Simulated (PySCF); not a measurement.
# FrSe: changing the method, part 2 of 2

PySCF 2.14.0; each run moves one setting of the base script, with the edits that it forces.

## Step 6: NEVPT2 (ROHF)

Run 4 changes step after the SCF: mp2 → nevpt2; SCF type: UHF → ROHF; active space: none → 5 electrons in 6 orbitals.

input.py reads:

```python
from pyscf import gto, scf, mcscf, mrpt

mol = gto.M(
    atom='Fr 0 0 0; Se 0 0 3.088',
    basis='crenbl',
    ecp={'Fr': 'crenbl', 'Se': 'crenbl'},
    charge=0,
    spin=1,
    symmetry=True,
    verbose=4,
)
mf = scf.ROHF(mol)
mf.kernel()
mc = mcscf.CASSCF(mf, 6, 5)
mc.kernel()
mc.analyze()
mrpt.NEVPT(mc).kernel()
mf.dip_moment()
print('orbital energies (hartree):', mf.mo_energy[..., max(0, mol.nelec[1]-3):mol.nelec[0]+3].round(4))
```

On the command line:

```console
$ python input.py
```

What it wrote:

```text
[lines on the frontier levels of each cycle are left out]
[... 48 set-up lines left out, the same as in an earlier log ...]
init E= -138.667710586267
cycle= 1 E= -150.30937914823  delta_E= -11.6  |g|= 0.641  |ddm|= 34.3
cycle= 2 E= -150.353336423394  delta_E= -0.044  |g|= 0.162  |ddm|= 3.85
cycle= 3 E= -150.367480022451  delta_E= -0.0141  |g|= 0.0748  |ddm|= 1.08
cycle= 4 E= -150.369994028246  delta_E= -0.00251  |g|= 0.0103  |ddm|= 0.47
cycle= 5 E= -150.370098227626  delta_E= -0.000104  |g|= 0.00514  |ddm|= 0.131
cycle= 6 E= -150.370152051477  delta_E= -5.38e-05  |g|= 0.00202  |ddm|= 0.116
cycle= 7 E= -150.370161934656  delta_E= -9.88e-06  |g|= 0.000593  |ddm|= 0.0324
cycle= 8 E= -150.370163056714  delta_E= -1.12e-06  |g|= 8.89e-05  |ddm|= 0.0109
cycle= 9 E= -150.370163079397  delta_E= -2.27e-08  |g|= 1.22e-05  |ddm|= 0.00077
cycle= 10 E= -150.370163079612  delta_E= -2.15e-10  |g|= 4.77e-06  |ddm|= 0.000152
Extra cycle  E= -150.37016307965  delta_E= -3.79e-11  |g|= 3.2e-06  |ddm|= 0.000137
converged SCF energy = -150.37016307965

******** <class 'pyscf.mcscf.mc1step_symm.SymAdaptedCASSCF'> ********
CAS (3e+2e, 6o), ncore = 10, nvir = 56
max_cycle_macro = 50
max_cycle_micro = 4
conv_tol = 1e-07
conv_tol_grad = None
orbital rotation max_stepsize = 0.02
orbital rotation threshold for CI restart = 0.01
augmented hessian ah_max_cycle = 30
augmented hessian ah_conv_tol = 1e-12
augmented hessian ah_linear dependence = 1e-14
augmented hessian ah_level shift = 1e-08
augmented hessian ah_start_tol = 2.5
augmented hessian ah_start_cycle = 3
augmented hessian ah_grad_trust_region = 3
kf_trust_region = 3
kf_interval = 4
ci_response_space = 4
ci_grad_trust_region = 3
with_dep4 0
natorb = False
canonicalization = True
sorting_mo_energy = False
ao2mo_level = 2
internal_rotation = False
******** <class 'pyscf.fci.direct_spin1_symm.FCISolver'> ********
max. cycles = 50
conv_tol = 1e-08
davidson only = False
linear dependence = 1e-12
level shift = 0.001
max iter space = 12
nroots = 1
pspace_size = 400
spin = None
CI wfn symmetry = None
Symmetries of active orbitals: E1x E1y A1 A1 E1x E1y
Active space CI wfn symmetry = A1
CASCI E = -150.370185825336  S^2 = 0.7500000
Set conv_tol_grad to 0.000316228
macro iter   1 ( 12 JK    3 micro), CASSCF E = -150.370307333050  dE = -1.21507714e-04  S^2 = 0.7500000
               |grad[o]|=0.000161  |grad[c]|=0.000706  |ddm|=0.00601  |maxRot[o]|=0.133
macro iter   2 ( 21 JK    4 micro), CASSCF E = -150.372690240733  dE = -2.38290768e-03  S^2 = 0.7500000
               |grad[o]|=0.00121  |grad[c]|=0.00919  |ddm|=0.0215  |maxRot[o]|=0.313
macro iter   3 ( 21 JK    4 micro), CASSCF E = -150.379718278042  dE = -7.02803731e-03  S^2 = 0.7500000
               |grad[o]|=0.0113  |grad[c]|=0.0107  |ddm|=0.0153  |maxRot[o]|=0.312
macro iter   4 ( 21 JK    4 micro), CASSCF E = -150.387413584339  dE = -7.69530630e-03  S^2 = 0.7500000
               |grad[o]|=0.0151  |grad[c]|=0.00891  |ddm|=0.00848  |maxRot[o]|=0.302
macro iter   5 ( 18 JK    4 micro), CASSCF E = -150.388684463022  dE = -1.27087868e-03  S^2 = 0.7500000
               |grad[o]|=0.00589  |grad[c]|=0.00197  |ddm|=0.00914  |maxRot[o]|=0.254
macro iter   6 (  8 JK    3 micro), CASSCF E = -150.388688239793  dE = -3.77677162e-06  S^2 = 0.7500000
               |grad[o]|=0.000724  |grad[c]|=4.74e-05  |ddm|=0.00156  |maxRot[o]|=0.0193
macro iter   7 (  3 JK    1 micro), CASSCF E = -150.388688240691  dE = -8.97415475e-10  S^2 = 0.7500000
               |grad[o]|=2.86e-05  |grad[c]|=1.45e-05  |ddm|=3.07e-05  |maxRot[o]|=0.000118
1-step CASSCF converged in   7 macro (104 JK  23 micro) steps
CASSCF canonicalization
Density matrix diagonal elements [1.98540223 1.98540223 0.99604246 0.00439214 0.01438047 0.01438047]
CASSCF energy = -150.388688240691
CASCI E = -150.388688240691  E(CI) = -4.78236444096652  S^2 = 0.7500000
Natural occ [1.98577502 1.98577502 0.9961566  0.004278   0.01400768 0.01400768]
Natural orbital (expansion on meta-Lowdin AOs) in CAS space
               #1        #2        #3        #4        #5
0 Fr 6s          0.00000   0.00000   0.00869   0.01947   0.00000
0 Fr 7s          0.00000  -0.00000   0.17670   0.30697   0.00000
0 Fr 8s         -0.00000  -0.00000   0.09853   0.21706  -0.00000
0 Fr 9s          0.00000   0.00000  -0.07921  -0.09148   0.00000
0 Fr 10s         0.00000   0.00000   0.07524   0.04773   0.00000
0 Fr 6px        -0.00000   0.00971   0.00000  -0.00000  -0.00000
0 Fr 6py         0.00000  -0.00000  -0.02387   0.01554   0.00000
0 Fr 6pz         0.01231  -0.00000  -0.00000   0.00000   0.00866
0 Fr 7px         0.00000  -0.01902  -0.00000   0.00000   0.00000
0 Fr 7py         0.00000   0.00000   0.01819  -0.01656   0.00000
0 Fr 7pz         0.00141   0.00000  -0.00000   0.00000   0.02830
0 Fr 8px        -0.00000   0.02653   0.00000  -0.00000  -0.00000
0 Fr 8py        -0.00000  -0.00000   0.08690   0.09781  -0.00000
0 Fr 8pz        -0.03408  -0.00000   0.00000  -0.00000  -0.02465
0 Fr 9px         0.00000   0.02639  -0.00000   0.00000   0.00000
0 Fr 9py         0.00000   0.00000   0.08544  -0.06180   0.00000
0 Fr 9pz        -0.14663   0.00000   0.00000  -0.00000  -0.26853
0 Fr 10px       -0.00000   0.14522  -0.00000  -0.00000  -0.00000
0 Fr 10py       -0.00000  -0.00000   0.03356   0.11547  -0.00000
0 Fr 10pz       -0.03878   0.00000   0.00000  -0.00000  -0.07184
0 Fr 6dxy       -0.02511   0.00000  -0.00000   0.00000  -0.02499
0 Fr 6dyz       -0.00000   0.00000   0.00000  -0.00000  -0.00000
0 Fr 6dz^2      -0.00000  -0.00000   0.00000   0.00000  -0.00000
0 Fr 6dxz       -0.00000  -0.01945  -0.00000   0.00000  -0.00000
0 Fr 6dx2-y2    -0.00000  -0.00000   0.07500   0.13130  -0.00000
0 Fr 7dxy       -0.00501  -0.00000   0.00000  -0.00000   0.00011
0 Fr 7dyz        0.00000  -0.00000  -0.00000   0.00000   0.00000
0 Fr 7dz^2       0.00000   0.00000  -0.00000  -0.00000   0.00000
0 Fr 7dxz       -0.00000  -0.01630  -0.00000  -0.00000  -0.00000
0 Fr 7dx2-y2     0.00000   0.00000   0.00074  -0.01860   0.00000
0 Fr 8dxy       -0.01628   0.00000  -0.00000   0.00000  -0.04413
0 Fr 8dyz       -0.00000   0.00000   0.00000  -0.00000  -0.00000
0 Fr 8dz^2      -0.00000   0.00000   0.00000   0.00000  -0.00000
0 Fr 8dxz        0.00000  -0.26964   0.00000   0.00000   0.00000
0 Fr 8dx2-y2    -0.00000  -0.00000   0.13089   0.18585  -0.00000
0 Fr 9dxy       -0.26990   0.00000   0.00000  -0.00000  -0.46236
0 Fr 9dyz       -0.00000  -0.00000   0.00000  -0.00000   0.00000
0 Fr 9dz^2      -0.00000  -0.00000   0.00000   0.00000   0.00000
0 Fr 9dxz       -0.00000   0.03848  -0.00000  -0.00000  -0.00000
0 Fr 9dx2-y2     0.00000   0.00000  -0.15184  -0.34506   0.00000
1 Se 4s         -0.00000   0.00000  -0.07734  -0.04900  -0.00000
[... 408 lines left out ...]
spop of 1 Se 4dz^2      0.00000
spop of 1 Se 4dxz      -0.00000
spop of 1 Se 4dx2-y2   -0.00000
spop of 1 Se 5dxy      -0.00000
spop of 1 Se 5dyz      -0.00000
spop of 1 Se 5dz^2      0.00000
spop of 1 Se 5dxz      -0.00000
spop of 1 Se 5dx2-y2   -0.00000
spop of 1 Se 6dxy      -0.00000
spop of 1 Se 6dyz      -0.00000
spop of 1 Se 6dz^2      0.00000
spop of 1 Se 6dxz      -0.00000
spop of 1 Se 6dx2-y2   -0.00000
Mulliken atomic spins:
spin of  0Fr =      0.10294
spin of  1Se =      0.89706

******** <class 'pyscf.mrpt.nevpt2.NEVPT'> ********
NEVPT2 (3e+2e, 6o), ncore = 10, nvir = 56
root = 0
Natural occ [1.98577502 1.98577502 0.9961566  0.004278   0.01400768 0.01400768]
Natural orbital (expansion on meta-Lowdin AOs) in CAS space
               #1        #2        #3        #4        #5
0 Fr 6s          0.00000   0.00000   0.00869   0.01947   0.00000
0 Fr 7s          0.00000  -0.00000   0.17670   0.30697   0.00000
0 Fr 8s         -0.00000  -0.00000   0.09853   0.21706  -0.00000
0 Fr 9s          0.00000   0.00000  -0.07921  -0.09148   0.00000
0 Fr 10s         0.00000   0.00000   0.07524   0.04773   0.00000
0 Fr 6px        -0.00000   0.00971   0.00000  -0.00000  -0.00000
0 Fr 6py         0.00000  -0.00000  -0.02387   0.01554   0.00000
0 Fr 6pz         0.01231  -0.00000  -0.00000   0.00000   0.00866
0 Fr 7px         0.00000  -0.01902  -0.00000   0.00000   0.00000
0 Fr 7py         0.00000   0.00000   0.01819  -0.01656   0.00000
0 Fr 7pz         0.00141   0.00000  -0.00000   0.00000   0.02830
0 Fr 8px        -0.00000   0.02653   0.00000  -0.00000  -0.00000
0 Fr 8py        -0.00000  -0.00000   0.08690   0.09781  -0.00000
0 Fr 8pz        -0.03408  -0.00000   0.00000  -0.00000  -0.02465
0 Fr 9px         0.00000   0.02639  -0.00000   0.00000   0.00000
0 Fr 9py         0.00000   0.00000   0.08544  -0.06180   0.00000
0 Fr 9pz        -0.14663   0.00000   0.00000  -0.00000  -0.26853
0 Fr 10px       -0.00000   0.14522  -0.00000  -0.00000  -0.00000
0 Fr 10py       -0.00000  -0.00000   0.03356   0.11547  -0.00000
0 Fr 10pz       -0.03878   0.00000   0.00000  -0.00000  -0.07184
0 Fr 6dxy       -0.02511   0.00000  -0.00000   0.00000  -0.02499
0 Fr 6dyz       -0.00000   0.00000   0.00000  -0.00000  -0.00000
0 Fr 6dz^2      -0.00000  -0.00000   0.00000   0.00000  -0.00000
0 Fr 6dxz       -0.00000  -0.01945  -0.00000   0.00000  -0.00000
0 Fr 6dx2-y2    -0.00000  -0.00000   0.07500   0.13130  -0.00000
0 Fr 7dxy       -0.00501  -0.00000   0.00000  -0.00000   0.00011
0 Fr 7dyz        0.00000  -0.00000  -0.00000   0.00000   0.00000
0 Fr 7dz^2       0.00000   0.00000  -0.00000  -0.00000   0.00000
0 Fr 7dxz       -0.00000  -0.01630  -0.00000  -0.00000  -0.00000
0 Fr 7dx2-y2     0.00000   0.00000   0.00074  -0.01860   0.00000
0 Fr 8dxy       -0.01628   0.00000  -0.00000   0.00000  -0.04413
0 Fr 8dyz       -0.00000   0.00000   0.00000  -0.00000  -0.00000
0 Fr 8dz^2      -0.00000   0.00000   0.00000   0.00000  -0.00000
0 Fr 8dxz        0.00000  -0.26964   0.00000   0.00000   0.00000
0 Fr 8dx2-y2    -0.00000  -0.00000   0.13089   0.18585  -0.00000
0 Fr 9dxy       -0.26990   0.00000   0.00000  -0.00000  -0.46236
0 Fr 9dyz       -0.00000  -0.00000   0.00000  -0.00000   0.00000
0 Fr 9dz^2      -0.00000  -0.00000   0.00000   0.00000   0.00000
0 Fr 9dxz       -0.00000   0.03848  -0.00000  -0.00000  -0.00000
0 Fr 9dx2-y2     0.00000   0.00000  -0.15184  -0.34506   0.00000
1 Se 4s         -0.00000   0.00000  -0.07734  -0.04900  -0.00000
1 Se 5s          0.00000   0.00000  -0.04124  -0.07582   0.00000
1 Se 6s         -0.00000   0.00000   0.02472   0.01989  -0.00000
1 Se 4px         0.00000  -0.00000  -0.03416   0.07298   0.00000
1 Se 4py         0.21359   0.00000   0.00000  -0.00000  -0.25621
1 Se 4pz        -0.00000  -0.21359   0.00000  -0.00000  -0.00000
1 Se 5px        -0.00000  -0.00000   0.17677  -0.79548  -0.00000
1 Se 5py         0.92344  -0.00000  -0.00000  -0.00000  -0.17417
1 Se 5pz        -0.00000   0.92360  -0.00000   0.00000  -0.00000
1 Se 6px         0.00000   0.00000   0.91851  -0.04781   0.00000
1 Se 6py        -0.05927   0.00000  -0.00000   0.00000  -0.78025
1 Se 6pz         0.00000  -0.05947   0.00000  -0.00000   0.00000
1 Se 3dxy        0.00000   0.00000   0.00000  -0.00000   0.00000
1 Se 3dyz        0.00000   0.00538   0.00000   0.00000   0.00000
1 Se 3dz^2       0.00000  -0.00000   0.00209   0.00183   0.00000
1 Se 3dxz        0.00538   0.00000  -0.00000   0.00000   0.00106
1 Se 3dx2-y2     0.00000  -0.00000  -0.00000  -0.00000   0.00000
1 Se 4dxy        0.00000  -0.00000   0.00000  -0.00000   0.00000
1 Se 4dyz        0.00000  -0.00122  -0.00000  -0.00000   0.00000
1 Se 4dz^2       0.00000  -0.00000  -0.00004  -0.00834   0.00000
1 Se 4dxz       -0.00117  -0.00000   0.00000  -0.00000  -0.00581
1 Se 4dx2-y2    -0.00000   0.00000  -0.00000   0.00000  -0.00000
1 Se 5dxy        0.00000  -0.00000   0.00000  -0.00000   0.00000
1 Se 5dyz        0.00000   0.00128  -0.00000  -0.00000   0.00000
1 Se 5dz^2       0.00000  -0.00000   0.00008   0.00872   0.00000
1 Se 5dxz        0.00123  -0.00000   0.00000  -0.00000   0.00611
1 Se 5dx2-y2    -0.00000   0.00000  -0.00000   0.00000  -0.00000
1 Se 6dxy        0.00000  -0.00000   0.00000  -0.00000   0.00000
1 Se 6dyz        0.00000  -0.00147  -0.00000  -0.00000   0.00000
1 Se 6dz^2       0.00000  -0.00000  -0.00021  -0.01029   0.00000
1 Se 6dxz       -0.00143  -0.00000   0.00000  -0.00000  -0.00737
1 Se 6dx2-y2    -0.00000   0.00000  -0.00000   0.00000  -0.00000
               #6
0 Fr 6s          0.00000
0 Fr 7s         -0.00000
0 Fr 8s         -0.00000
0 Fr 9s          0.00000
0 Fr 10s         0.00000
0 Fr 6px         0.00395
0 Fr 6py        -0.00000
0 Fr 6pz        -0.00000
0 Fr 7px        -0.06883
0 Fr 7py         0.00000
0 Fr 7pz        -0.00000
0 Fr 8px         0.05050
0 Fr 8py        -0.00000
0 Fr 8pz        -0.00000
0 Fr 9px         0.00272
0 Fr 9py         0.00000
0 Fr 9pz         0.00000
0 Fr 10px        0.26411
0 Fr 10py       -0.00000
0 Fr 10pz        0.00000
0 Fr 6dxy        0.00000
0 Fr 6dyz        0.00000
0 Fr 6dz^2       0.00000
0 Fr 6dxz       -0.02407
0 Fr 6dx2-y2    -0.00000
0 Fr 7dxy       -0.00000
0 Fr 7dyz       -0.00000
0 Fr 7dz^2      -0.00000
0 Fr 7dxz       -0.04007
0 Fr 7dx2-y2     0.00000
0 Fr 8dxy        0.00000
0 Fr 8dyz        0.00000
0 Fr 8dz^2       0.00000
0 Fr 8dxz       -0.46178
0 Fr 8dx2-y2    -0.00000
0 Fr 9dxy        0.00000
0 Fr 9dyz        0.00000
0 Fr 9dz^2       0.00000
0 Fr 9dxz        0.01825
0 Fr 9dx2-y2     0.00000
1 Se 4s          0.00000
1 Se 5s          0.00000
1 Se 6s         -0.00000
1 Se 4px        -0.00000
1 Se 4py         0.00000
1 Se 4pz         0.25620
1 Se 5px        -0.00000
1 Se 5py        -0.00000
1 Se 5pz        -0.17245
1 Se 6px         0.00000
1 Se 6py         0.00000
1 Se 6pz        -0.78209
1 Se 3dxy        0.00000
1 Se 3dyz        0.00106
1 Se 3dz^2      -0.00000
1 Se 3dxz        0.00000
1 Se 3dx2-y2    -0.00000
1 Se 4dxy       -0.00000
1 Se 4dyz       -0.00592
1 Se 4dz^2      -0.00000
1 Se 4dxz        0.00000
1 Se 4dx2-y2     0.00000
1 Se 5dxy       -0.00000
1 Se 5dyz        0.00620
1 Se 5dz^2      -0.00000
1 Se 5dxz        0.00000
1 Se 5dx2-y2     0.00000
1 Se 6dxy       -0.00000
1 Se 6dyz       -0.00741
1 Se 6dz^2      -0.00000
1 Se 6dxz        0.00000
1 Se 6dx2-y2     0.00000
<CAS-nat-orb|mo-hf>  11     11       0.99978525
<CAS-nat-orb|mo-hf>  12     12       0.99978525
<CAS-nat-orb|mo-hf>  13     13       0.99996176
<CAS-nat-orb|mo-hf>  14     31       0.45359571
<CAS-nat-orb|mo-hf>  14     32       0.67617455
<CAS-nat-orb|mo-hf>  15     20       0.58244802
<CAS-nat-orb|mo-hf>  15     33       0.74844509
<CAS-nat-orb|mo-hf>  16     21       0.58244802
<CAS-nat-orb|mo-hf>  16     34       0.74844509
Sr    (-1)',   E = -0.00036618242749
Si    (+1)',   E = -0.00064128287094
Sijrs (0)  ,   E = -0.33181747246231
Sijr  (+1) ,   E = -0.02171541009601
Srsi  (-1) ,   E = -0.01438087239500
Srs   (-2) ,   E = -0.00301132876098
Sij   (+2) ,   E = -0.00504704379027
Sir   (0)' ,   E = -0.01941116286903
Nevpt2 Energy = -0.396390755672034
Dipole moment(X, Y, Z, Debye):  0.00000,  0.00000, -11.30812
orbital energies (hartree): [-6.243e-01 -2.506e-01 -2.506e-01 -1.123e-01  5.000e-04  2.710e-02
  2.710e-02]
```

Wall time 11 s (1 thread, shared host).

Outcome: E(SCF) = -150.370163 Eh (+0.0342 eV from the base), 10 cycles, E(CAS) − E(SCF) = -0.01853 Eh, NEVPT2 = -0.39639 Eh, μ = 11.31 D (of the SCF density).

Natural occupations of the active orbitals: 1.99, 1.99, 1.00, 0.00, 0.01, 0.01. All lie within 0.1 of a whole number.

## Step 7: Comparison

The summary covers parts 1 to 2.

```
                run  E(SCF) (hartree)  from base (eV)  cycles  gap, α spin (eV)  SCF dipole (D)                                                                  after the SCF
               base       -150.371420               0      11              7.19           11.28                                                     MP2 correlation -11.170 eV
population analysis       -150.371420          0.0000      11              7.19           11.28                                                                            n/a
               ROHF       -150.370163         +0.0342      10               n/a           11.31                                                     MP2 correlation -11.175 eV
                RHF       -150.370163         +0.0342      10               n/a           11.31                                                     MP2 correlation -11.175 eV
      NEVPT2 (ROHF)       -150.370163         +0.0342      10               n/a           11.31  NEVPT2 correlation -11.290 eV (from the SCF energy, the CASSCF gain included)
```

Wall time on 1 thread, shared host, start-up included: base 2 s; population analysis 1.4 s; ROHF 2 s; RHF 2 s; NEVPT2 (ROHF) 11 s.

The largest comparable shift of the SCF energy, +0.034 eV, comes with the run “ROHF”. The dearest run is “NEVPT2 (ROHF)”, at 11 s against 2 s.
